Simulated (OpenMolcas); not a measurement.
**C3H7Br (1-bromopropane): a chain of runs**

Aim: the energy (UHF/def2-SVP), then a single-point energy (CASSCF(2,2)/def2-SVP), then the energy (CASPT2(2,2)/def2-SVP), then the energy, then the energy (SC-NEVPT2(2,2)/def2-SVP), then a single-point energy, then a single-point energy (MC-PDFT[tPBE](2,2)/def2-SVP) of C3H7Br (1-bromopropane). 

The calculation is run with OpenMolcas 26.06.

## 1. The system as given

C3H7Br: 11 atoms, total charge 0, spin state singlet. As SMILES, `CCCBr`. The C2–C3 distance was set to 3.321 Å, away from the relaxed value. At this shape a bond of the SMILES string is far longer than usual.

Bond lengths: C1–C2 1.517 Å, C3–Br4 1.953 Å, C1–H5 1.092 Å, C1–H6 1.092 Å, C1–H7 1.093 Å, C2–H8 1.094 Å, C2–H9 1.098 Å, C3–H10 1.089 Å, C3–H11 1.088 Å. Some angles: C1–C2–H8 110.4°, C1–C2–H9 109.7°, C2–C1–H5 111.0°, C2–C1–H6 110.9°, C2–C1–H7 111.1°, Br4–C3–H10 105.3°, Br4–C3–H11 105.0°, H8–C2–H9 106.4°, H5–C1–H6 108.0°, H5–C1–H7 107.8°.

## 2. The energy at UHF/def2-SVP (run 1)

File step1.input:

```
&GATEWAY
BasLib=$CurrDir
Coord
11
angstrom
C       -1.736112       1.986562       1.284390
C       -1.413412       0.552062       1.658090
C        0.751200      -0.933400      -0.376500
Br       0.042600      -1.165200      -2.181600
H       -2.201212       2.039162       0.298190
H       -2.423512       2.431762       2.006190
H       -0.831312       2.600162       1.260790
H       -2.328712      -0.044538       1.708590
H       -0.968112       0.522062       2.660790
H        1.664500      -0.352300      -0.499500
H        1.004600      -1.937400      -0.042700
Basis=def2-SVP
Group=NoSym
&SEWARD
&SCF
UHF
Scramble=0.25
PrOrbitals=1 2
```

The basis set def2-SVP is read from a file made from the Basis Set Exchange's data (not shown).

The run is started by

```
export MOLCAS_MEM=1860
pymolcas step1.input > step1.log
```

The log of the run:

```text
--- Start Module: gateway ---
[...]
--- Stop Module: gateway /rc=_RC_ALL_IS_WELL_ ---
--- Start Module: seward ---
[...]
      Basis functions          109
--- Stop Module: seward /rc=_RC_ALL_IS_WELL_ ---
[...]
--- Start Module: scf ---
[...]
       Convergence after  20 Iterations
[...]
::    Total SCF energy                              -2689.5689669340
[...]
      Total spin, S                                     0.6155673253
[...]
      Total electronic charge=   60.000000
      Total            charge=   -0.000000
[...]
      Dipole Moment (debye):
      Origin of the operator (angstrom)=   -0.2587   -0.5525   -1.0980
                   X=  7.2795E-01               Y=  2.8543E-01               Z=  1.6821E+00           Total=  1.8550E+00
      Quadrupole Moment (debye*angstrom):
[...]
--- Stop Module: scf /rc=_RC_ALL_IS_WELL_ ---
[...]
```

It took 17 s on 1 thread of Arm Neoverse V1, shared host; peak memory 0.64 GiB.

## 3. A single-point energy at CASSCF(2,2)/def2-SVP (run 2)

File step2.inp:

```
* C3H7Br CASSCF

&GATEWAY
 BasLib=$CurrDir
 Coord
 11
 angstrom
 C       -1.736112       1.986562       1.284390
 C       -1.413412       0.552062       1.658090
 C        0.751200      -0.933400      -0.376500
 Br       0.042600      -1.165200      -2.181600
 H       -2.201212       2.039162       0.298190
 H       -2.423512       2.431762       2.006190
 H       -0.831312       2.600162       1.260790
 H       -2.328712      -0.044538       1.708590
 H       -0.968112       0.522062       2.660790
 H        1.664500      -0.352300      -0.499500
 H        1.004600      -1.937400      -0.042700
 Basis=def2-SVP
 Group=NoSym

&SEWARD

&RASSCF
 FileOrb=$CurrDir/step1.UnaOrb
 Spin=1
 Nactel=2 0 0
 Inactive=29
 Ras2=2
 OrbListing=Nothing
```

The basis set def2-SVP is read from a file made from the Basis Set Exchange's data (not shown).

The run is started by

```
export MOLCAS_MEM=1860
pymolcas step2.inp > step2.log
```

The log of the run:

```text
--- Start Module: gateway ---
[...]
--- Stop Module: gateway /rc=_RC_ALL_IS_WELL_ ---
--- Start Module: seward ---
[...]
      Basis functions          109
--- Stop Module: seward /rc=_RC_ALL_IS_WELL_ ---
[...]
--- Start Module: rasscf ---
[...]
      Number of active orbitals                  2
[...]
      Spin quantum number                      0.0
[...]
      Active orbitals                            2
[...]
      Number of CSFs                             3
[...]
      Number of root(s) required                 1
[...]
      Convergence after  9 iterations
[...]
      printout of CI-coefficients larger than  0.05 for root  1
      energy=   -2689.567305
      conf/sym  11     Coeff  Weight
             1  20  -0.82003 0.67244
             3  02   0.57232 0.32756
      Natural orbitals and occupation numbers for root  1
      sym 1:   1.344890   0.655110
      ************************************************************************************************************************
      *                                                    Final results                                                     *
[...]
::    RASSCF root number  1 Total energy:  -2689.56730507
[...]
      Total electronic charge=   60.000000
      Total            charge=   -0.000000
[...]
      Dipole Moment (debye):
      Origin of the operator (angstrom)=   -0.2587   -0.5525   -1.0980
                   X=  6.6587E-01               Y=  3.5040E-01               Z=  1.7821E+00           Total=  1.9344E+00
      Quadrupole Moment (debye*angstrom):
[...]
--- Stop Module: rasscf /rc=_RC_ALL_IS_WELL_ ---
[...]
```

Run time: 14 s. Hardware: 1 thread of Arm Neoverse V1, shared host; peak memory 0.64 GiB.

## 4. A single-point energy at CASPT2(2,2)/def2-SVP (run 3)

File step3.input:

```
&gateway
baslib=$CurrDir
coord
11
angstrom
C       -1.736112       1.986562       1.284390
C       -1.413412       0.552062       1.658090
C        0.751200      -0.933400      -0.376500
Br       0.042600      -1.165200      -2.181600
H       -2.201212       2.039162       0.298190
H       -2.423512       2.431762       2.006190
H       -0.831312       2.600162       1.260790
H       -2.328712      -0.044538       1.708590
H       -0.968112       0.522062       2.660790
H        1.664500      -0.352300      -0.499500
H        1.004600      -1.937400      -0.042700
basis=def2-SVP
group=NoSym
&seward
&rasscf
fileorb=$CurrDir/step2.RasOrb
spin=1
nactel=2 0 0
inactive=29
ras2=2
orblisting=Nothing
&caspt2
ipea=0.25
imaginary=0.1
frozen=12
```

The basis set def2-SVP is read from a file made from the Basis Set Exchange's data (not shown).

The run is started by

```
export MOLCAS_MEM=1860
pymolcas step3.input > step3.log
```

The log of the run:

```text
--- Start Module: gateway ---
[...]
--- Stop Module: gateway /rc=_RC_ALL_IS_WELL_ ---
[...]
      Basis functions          109
[...]
--- Start Module: rasscf ---
[...]
      Number of active orbitals                  2
[...]
      Spin quantum number                      0.0
[...]
      Active orbitals                            2
[...]
      Number of CSFs                             3
[...]
      Number of root(s) required                 1
[...]
      Convergence after  4 iterations
[...]
      printout of CI-coefficients larger than  0.05 for root  1
      energy=   -2689.567305
      conf/sym  11     Coeff  Weight
             1  20  -0.82003 0.67245
             3  02   0.57232 0.32755
      Natural orbitals and occupation numbers for root  1
      sym 1:   1.344892   0.655108
      ************************************************************************************************************************
      *                                                    Final results                                                     *
[...]
::    RASSCF root number  1 Total energy:  -2689.56730507
[...]
      Total electronic charge=   60.000000
      Total            charge=   -0.000000
[...]
      Dipole Moment (debye):
      Origin of the operator (angstrom)=   -0.2587   -0.5525   -1.0980
                   X=  6.6587E-01               Y=  3.5039E-01               Z=  1.7820E+00           Total=  1.9344E+00
      Quadrupole Moment (debye*angstrom):
[...]
--- Stop Module: rasscf /rc=_RC_ALL_IS_WELL_ ---
[...]
--- Start Module: caspt2 ---
[...]
 ###    WARNING: User changed nr of frozen orbitals.                         ###
 ###############################################################################
[...]
      E2 (Variational):          -0.6290294883
      Total energy:           -2690.1963345600
[...]
      Reference weight:           0.83285
[...]
::    CASPT2 Root  1     Total energy:  -2690.19633456
[...]
--- Stop Module: caspt2 /rc=_RC_ALL_IS_WELL_ ---
[...]
```

Run time: 13 s. Hardware: 1 thread of Arm Neoverse V1, shared host; peak memory 0.64 GiB.

## 5. The energy at CASPT2[IPEA 0](2,2)/def2-SVP (run 4)

File step4.inp:

```
* C3H7Br CASPT2
&gateway
baslib=$CurrDir
coord
11
angstrom
C       -1.736112       1.986562       1.284390
C       -1.413412       0.552062       1.658090
C        0.751200      -0.933400      -0.376500
Br       0.042600      -1.165200      -2.181600
H       -2.201212       2.039162       0.298190
H       -2.423512       2.431762       2.006190
H       -0.831312       2.600162       1.260790
H       -2.328712      -0.044538       1.708590
H       -0.968112       0.522062       2.660790
H        1.664500      -0.352300      -0.499500
H        1.004600      -1.937400      -0.042700
basis=def2-SVP
group=NoSym
&seward
&rasscf
fileorb=$CurrDir/step2.RasOrb
spin=1
nactel=2 0 0
inactive=29
ras2=2
orblisting=Nothing
&caspt2
ipea=0
imaginary=0.1
frozen=12
```

The basis set def2-SVP is read from a file made from the Basis Set Exchange's data (not shown).

The run is started by

```
export MOLCAS_MEM=1860
pymolcas step4.inp > step4.log
```

The log of the run:

```text
--- Start Module: gateway ---
[...]
--- Stop Module: gateway /rc=_RC_ALL_IS_WELL_ ---
[...]
      Basis functions          109
[...]
--- Start Module: rasscf ---
[...]
      Number of active orbitals                  2
[...]
      Spin quantum number                      0.0
[...]
      Active orbitals                            2
[...]
      Number of CSFs                             3
[...]
      Number of root(s) required                 1
[...]
      Convergence after  4 iterations
[...]
      printout of CI-coefficients larger than  0.05 for root  1
      energy=   -2689.567305
      conf/sym  11     Coeff  Weight
             1  20  -0.82003 0.67245
             3  02   0.57232 0.32755
      Natural orbitals and occupation numbers for root  1
      sym 1:   1.344892   0.655108
      ************************************************************************************************************************
      *                                                    Final results                                                     *
[...]
::    RASSCF root number  1 Total energy:  -2689.56730507
[...]
      Total electronic charge=   60.000000
      Total            charge=   -0.000000
[...]
      Dipole Moment (debye):
      Origin of the operator (angstrom)=   -0.2587   -0.5525   -1.0980
                   X=  6.6587E-01               Y=  3.5039E-01               Z=  1.7820E+00           Total=  1.9344E+00
      Quadrupole Moment (debye*angstrom):
[...]
--- Stop Module: rasscf /rc=_RC_ALL_IS_WELL_ ---
[...]
--- Start Module: caspt2 ---
[...]
 ###    WARNING: User changed nr of frozen orbitals.                         ###
 ###############################################################################
[...]
      E2 (Variational):          -0.6341093013
      Total energy:           -2690.2014143731
[...]
      Reference weight:           0.82891
[...]
::    CASPT2 Root  1     Total energy:  -2690.20141437
[...]
--- Stop Module: caspt2 /rc=_RC_ALL_IS_WELL_ ---
[...]
```

It took 14 s on 1 thread of Arm Neoverse V1, shared host; peak memory 0.64 GiB.

## 6. A single-point energy at SC-NEVPT2(2,2)/def2-SVP (run 5)

File step5.inp:

```
&GATEWAY
 BasLib=$CurrDir
 Coord
 11
 angstrom
 C       -1.736112       1.986562       1.284390
 C       -1.413412       0.552062       1.658090
 C        0.751200      -0.933400      -0.376500
 Br       0.042600      -1.165200      -2.181600
 H       -2.201212       2.039162       0.298190
 H       -2.423512       2.431762       2.006190
 H       -0.831312       2.600162       1.260790
 H       -2.328712      -0.044538       1.708590
 H       -0.968112       0.522062       2.660790
 H        1.664500      -0.352300      -0.499500
 H        1.004600      -1.937400      -0.042700
 Basis=def2-SVP
 Group=NoSym

&SEWARD

&RASSCF
 FileOrb=$CurrDir/step2.RasOrb
 Spin=1
 Nactel=2 0 0
 Inactive=29
 Ras2=2
 OrbListing=Nothing

&CASPT2
 SC-NEVPT2
 Frozen=12
```

The basis set def2-SVP is read from a file made from the Basis Set Exchange's data (not shown).

The run is started by

```
export MOLCAS_MEM=1860
pymolcas step5.inp > step5.log
```

The log of the run:

```text
--- Start Module: gateway ---
[...]
--- Stop Module: gateway /rc=_RC_ALL_IS_WELL_ ---
[...]
      Basis functions          109
[...]
--- Start Module: rasscf ---
[...]
      Number of active orbitals                  2
[...]
      Spin quantum number                      0.0
[...]
      Active orbitals                            2
[...]
      Number of CSFs                             3
[...]
      Number of root(s) required                 1
[...]
      Convergence after  4 iterations
[...]
      printout of CI-coefficients larger than  0.05 for root  1
      energy=   -2689.567305
      conf/sym  11     Coeff  Weight
             1  20  -0.82003 0.67245
             3  02   0.57232 0.32755
      Natural orbitals and occupation numbers for root  1
      sym 1:   1.344892   0.655108
      ************************************************************************************************************************
      *                                                    Final results                                                     *
[...]
::    RASSCF root number  1 Total energy:  -2689.56730507
[...]
      Total electronic charge=   60.000000
      Total            charge=   -0.000000
[...]
      Dipole Moment (debye):
      Origin of the operator (angstrom)=   -0.2587   -0.5525   -1.0980
                   X=  6.6587E-01               Y=  3.5039E-01               Z=  1.7820E+00           Total=  1.9344E+00
      Quadrupole Moment (debye*angstrom):
[...]
--- Stop Module: rasscf /rc=_RC_ALL_IS_WELL_ ---
[...]
--- Start Module: caspt2 ---
[...]
 ###    WARNING: User changed nr of frozen orbitals.                         ###
 ###############################################################################
[...]
      E2 (Variational):          -0.6239143738
[...]
      E2 (Variational):          -0.6237915421
      Total energy:           -2690.1910966139
[...]
      Reference weight:           0.83588
[...]
::    SC-NEVPT2 Root  1     Total energy:  -2690.19109661
[...]
--- Stop Module: caspt2 /rc=_RC_ALL_IS_WELL_ ---
[...]
```

It took 12 s on 1 thread of Arm Neoverse V1, shared host; peak memory 0.64 GiB.

## 7. The energy at PC-NEVPT2(2,2)/def2-SVP (run 6)

File step6.inp:

```
&GATEWAY
BASLIB=$CurrDir
COORD
11
angstrom
C       -1.736112       1.986562       1.284390
C       -1.413412       0.552062       1.658090
C        0.751200      -0.933400      -0.376500
Br       0.042600      -1.165200      -2.181600
H       -2.201212       2.039162       0.298190
H       -2.423512       2.431762       2.006190
H       -0.831312       2.600162       1.260790
H       -2.328712      -0.044538       1.708590
H       -0.968112       0.522062       2.660790
H        1.664500      -0.352300      -0.499500
H        1.004600      -1.937400      -0.042700
BASIS=def2-SVP
GROUP=NoSym
&SEWARD
&RASSCF
FILEORB=$CurrDir/step2.RasOrb
SPIN=1
NACTEL=2 0 0
INACTIVE=29
RAS2=2
ORBLISTING=Nothing
&CASPT2
PC-NEVPT2
FROZEN=12
```

The basis set def2-SVP is read from a file made from the Basis Set Exchange's data (not shown).

The run is started by

```
export MOLCAS_MEM=1860
pymolcas step6.inp > step6.log
```

The log of the run:

```text
--- Start Module: gateway ---
[...]
--- Stop Module: gateway /rc=_RC_ALL_IS_WELL_ ---
[...]
      Basis functions          109
[...]
--- Start Module: rasscf ---
[...]
      Number of active orbitals                  2
[...]
      Spin quantum number                      0.0
[...]
      Active orbitals                            2
[...]
      Number of CSFs                             3
[...]
      Number of root(s) required                 1
[...]
      Convergence after  4 iterations
[...]
      printout of CI-coefficients larger than  0.05 for root  1
      energy=   -2689.567305
      conf/sym  11     Coeff  Weight
             1  20  -0.82003 0.67245
             3  02   0.57232 0.32755
      Natural orbitals and occupation numbers for root  1
      sym 1:   1.344892   0.655108
      ************************************************************************************************************************
      *                                                    Final results                                                     *
[...]
::    RASSCF root number  1 Total energy:  -2689.56730507
[...]
      Total electronic charge=   60.000000
      Total            charge=   -0.000000
[...]
      Dipole Moment (debye):
      Origin of the operator (angstrom)=   -0.2587   -0.5525   -1.0980
                   X=  6.6587E-01               Y=  3.5039E-01               Z=  1.7820E+00           Total=  1.9344E+00
      Quadrupole Moment (debye*angstrom):
[...]
--- Stop Module: rasscf /rc=_RC_ALL_IS_WELL_ ---
[...]
--- Start Module: caspt2 ---
[...]
 ###    WARNING: User changed nr of frozen orbitals.                         ###
 ###############################################################################
[...]
      E2 (Variational):          -0.6239143738
[...]
      E2 (Variational):          -0.6237915421
      Total energy:           -2690.1910966139
[...]
      Reference weight:           0.83588
[...]
::    PC-NEVPT2 Root  1     Total energy:  -2690.19121945
[...]
--- Stop Module: caspt2 /rc=_RC_ALL_IS_WELL_ ---
[...]
```

Run time: 13 s. Hardware: 1 thread of Arm Neoverse V1, shared host; peak memory 0.64 GiB.

## 8. The energy at MC-PDFT[tPBE](2,2)/def2-SVP (run 7)

File step7.input:

```
* C3H7Br MC-PDFT

&GATEWAY
 BasLib=$CurrDir
 Coord
 11
 angstrom
 C       -1.736112       1.986562       1.284390
 C       -1.413412       0.552062       1.658090
 C        0.751200      -0.933400      -0.376500
 Br       0.042600      -1.165200      -2.181600
 H       -2.201212       2.039162       0.298190
 H       -2.423512       2.431762       2.006190
 H       -0.831312       2.600162       1.260790
 H       -2.328712      -0.044538       1.708590
 H       -0.968112       0.522062       2.660790
 H        1.664500      -0.352300      -0.499500
 H        1.004600      -1.937400      -0.042700
 Basis=def2-SVP
 Group=NoSym

&SEWARD

&RASSCF
 FileOrb=$CurrDir/step2.RasOrb
 Spin=1
 Nactel=2 0 0
 Inactive=29
 Ras2=2
 OrbListing=Nothing

&MCPDFT
 KSDFT=T:PBE
```

The basis set def2-SVP is read from a file made from the Basis Set Exchange's data (not shown).

The run is started by

```
export MOLCAS_MEM=1860
pymolcas step7.input > step7.log
```

The log of the run:

```text
--- Start Module: gateway ---
[...]
--- Stop Module: gateway /rc=_RC_ALL_IS_WELL_ ---
[...]
      Basis functions          109
[...]
--- Start Module: rasscf ---
[...]
      Number of active orbitals                  2
[...]
      Spin quantum number                      0.0
[...]
      Active orbitals                            2
[...]
      Number of CSFs                             3
[...]
      Number of root(s) required                 1
[...]
      Convergence after  4 iterations
[...]
      printout of CI-coefficients larger than  0.05 for root  1
      energy=   -2689.567305
      conf/sym  11     Coeff  Weight
             1  20  -0.82003 0.67245
             3  02   0.57232 0.32755
      Natural orbitals and occupation numbers for root  1
      sym 1:   1.344892   0.655108
      ************************************************************************************************************************
      *                                                    Final results                                                     *
[...]
::    RASSCF root number  1 Total energy:  -2689.56730507
[...]
      Total electronic charge=   60.000000
      Total            charge=   -0.000000
[...]
      Dipole Moment (debye):
      Origin of the operator (angstrom)=   -0.2587   -0.5525   -1.0980
                   X=  6.6587E-01               Y=  3.5039E-01               Z=  1.7820E+00           Total=  1.9344E+00
      Quadrupole Moment (debye*angstrom):
[...]
--- Stop Module: rasscf /rc=_RC_ALL_IS_WELL_ ---
[...]
--- Start Module: mcpdft ---
[...]
 ###    WARNING: Deprecation warning: KSDF should be replaced                ###
 ###    with FUNC keyword                                                    ###
 ###############################################################################
[...]
::    MCPDFT root number  1 Total energy:  -2691.52528912
--- Stop Module: mcpdft /rc=_RC_ALL_IS_WELL_ ---
[...]
```

Wall time 13 s (1 thread of Arm Neoverse V1, shared host); peak memory 0.64 GiB.

## 9. Results

| quantity | value |
| --- | --- |
| run 1, UHF/def2-SVP: total energy | -2689.56897 Eh |
| run 1, UHF/def2-SVP: dipole moment | 1.85 D |
| run 1, UHF/def2-SVP: HOMO energy | -10.45 eV |
| run 1, UHF/def2-SVP: LUMO energy | 2.34 eV |
| run 1, UHF/def2-SVP: HOMO–LUMO gap | 12.79 eV |
| run 1, UHF/def2-SVP: ⟨S²⟩ | 0.994 |
| run 2, CASSCF(2,2)/def2-SVP: total energy | -2689.56731 Eh |
| run 2, CASSCF(2,2)/def2-SVP: dipole moment (CASSCF density) | 1.93 D |
| run 3, CASPT2(2,2)/def2-SVP: total energy | -2690.19633 Eh |
| run 3, CASPT2(2,2)/def2-SVP: dipole moment (CASSCF density) | 1.93 D |
| run 4, CASPT2[IPEA 0](2,2)/def2-SVP: total energy | -2690.20141 Eh |
| run 4, CASPT2[IPEA 0](2,2)/def2-SVP: dipole moment (CASSCF density) | 1.93 D |
| run 5, SC-NEVPT2(2,2)/def2-SVP: total energy | -2690.19110 Eh |
| run 5, SC-NEVPT2(2,2)/def2-SVP: dipole moment (CASSCF density) | 1.93 D |
| run 6, PC-NEVPT2(2,2)/def2-SVP: total energy | -2690.19122 Eh |
| run 6, PC-NEVPT2(2,2)/def2-SVP: dipole moment (CASSCF density) | 1.93 D |
| run 7, MC-PDFT[tPBE](2,2)/def2-SVP: total energy | -2691.52529 Eh |
| run 7, MC-PDFT[tPBE](2,2)/def2-SVP: dipole moment (CASSCF density) | 1.93 D |

In words: ⟨S²⟩ (run 1, UHF/def2-SVP) is 0.99 where a pure singlet has 0.00: the reference is spin-contaminated. Mulliken charges (run 2, CASSCF(2,2)/def2-SVP) run from -0.20 on Br4 to +0.10 on H11. Mulliken charges (run 7, MC-PDFT[tPBE](2,2)/def2-SVP) of the CASSCF density run from -0.20 on Br4 to +0.10 on H11; they depend strongly on the basis.
